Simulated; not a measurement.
**FeNH (singlet): the correlation ladder, def2-SVP**

The task here is to estimate one member of a computed series from the others.

The runs use an electronic-structure code, Gaussian basis; def2-SVP, core rule «outside noble gas», up to 10 orbitals frozen.

Plan: UHF; CCSD(T) on RHF; CCSD(T) on UHF; CISD; CCSDT(Q) on RHF; CASSCF and MRCISD+Q, 14 electrons in 11 orbitals; CASSCF and NEVPT2, 14 electrons in 11 orbitals.

20 further runs of the same task are left out: 1 for a known fault of the program, 9 that didn't finish, 10 set aside as unsound or not needed. Runs told in other sessions of the task aren't counted.

## What is computed

The geometry is a PBE0/def2-TZVP stationary point (not a proven minimum).

3 atoms, charge 0, spin multiplicity 1.

Atoms are counted from 1 here; the program's logs count them from 0.

Bond lengths: Fe1–N2 1.554 Å, N2–H3 1.019 Å. Angles: Fe1–N2–H3 180.0°.

Set-up of the first run:

File in.yaml:

```yaml
crystal:
  periodic: [false, false, false]
  atoms:
    - {symbol: Fe, position_ang: [0.000000, 0.000000, 1.375554]}
    - {symbol: N, position_ang: [0.000000, 0.000000, -0.178178]}
    - {symbol: H, position_ang: [0.000000, 0.000000, -1.197376]}
basis:
  gaussian: {orbitals: def2-SVP}
magnetization: {spin_polarized: true, initial_magnetization: 0}
hamiltonian: {xc: hf}
output: {orbitals: {seedname: orbitals}}
```

The run is started by

```bash
$ dft run in.yaml --threads 1 --pin off --events-out ev --progress --plain --max-ram 2393MiB
```

Among the steps run: UHF; CCSD(T) on RHF; CCSD(T) on UHF; CISD; CCSDT(Q) on RHF; CASSCF and MRCISD+Q, 14 electrons in 11 orbitals; CASSCF and NEVPT2, 14 electrons in 11 orbitals.

One table of the session follows, with a row left open; its other results are not shown here.

It belongs to the step «Misses and costs». 

```
          method  from RCCSDT(Q) (meV)
             RHF              +13660.7
            RMP2               +2798.5
            UMP2                     ?
            CISD               +3676.0
           RCCSD               +1765.4
           UCCSD                +798.2
        RCCSD(T)                +529.6
        UCCSD(T)                -138.9
          RCCSDT                +572.7
       RCCSDT(Q)                     0
  CASSCF valence               +8266.6
  NEVPT2 valence               +1609.0
  MRCISD valence               +1212.0
MRCISD+Q valence                +637.2
```

**Question.** Estimate the row for UMP2.

As computed: from RCCSDT(Q) (meV): +2435.9. In the column «from RCCSDT(Q) (meV)» it lies between RCCSD (+1765.4) and RMP2 (+2798.5).

Left out of the table: UHF (another determinant or state than the rows shown).

Caveats from the session: The determinant of HF (⟨S²⟩ 2.78) is far from a pure spin state, so its energy mixes those of several spin states; that is harmless only where they are near-degenerate. The determinant of CCSD(T) (⟨S²⟩ 1.84) is far from a pure spin state, so its energy mixes those of several spin states; high orders of coupled cluster remove much of that, low ones don't. The program flags RCCSD(T), UCCSD(T), RCCSDT(Q) as in doubt, so the zero of the table is itself unsure. Warnings: restricted reference is unstable; spin contamination; coupled cluster took another determinant than the lowest; large T1 diagnostic. Restricted and unrestricted rows rest on different reference determinants; a gap between their highest levels can come from leftover correlation error, from unlike frozen cores or from another state. Warnings in the runs' records: large orbital response.

Cost: 7 timed runs behind this (inputs of 3 atoms) took 2.7 s to 1.7 min of wall time each (median 22 s), on one thread of Arm Neoverse V2. For example: CCSDT(Q)/def2-SVP, 44 s; CCSD(T)/def2-SVP (2 runs), 21 s to 1.7 min each. Each time covers all that its run computed. The hosts were shared with other jobs. The program was a development build.
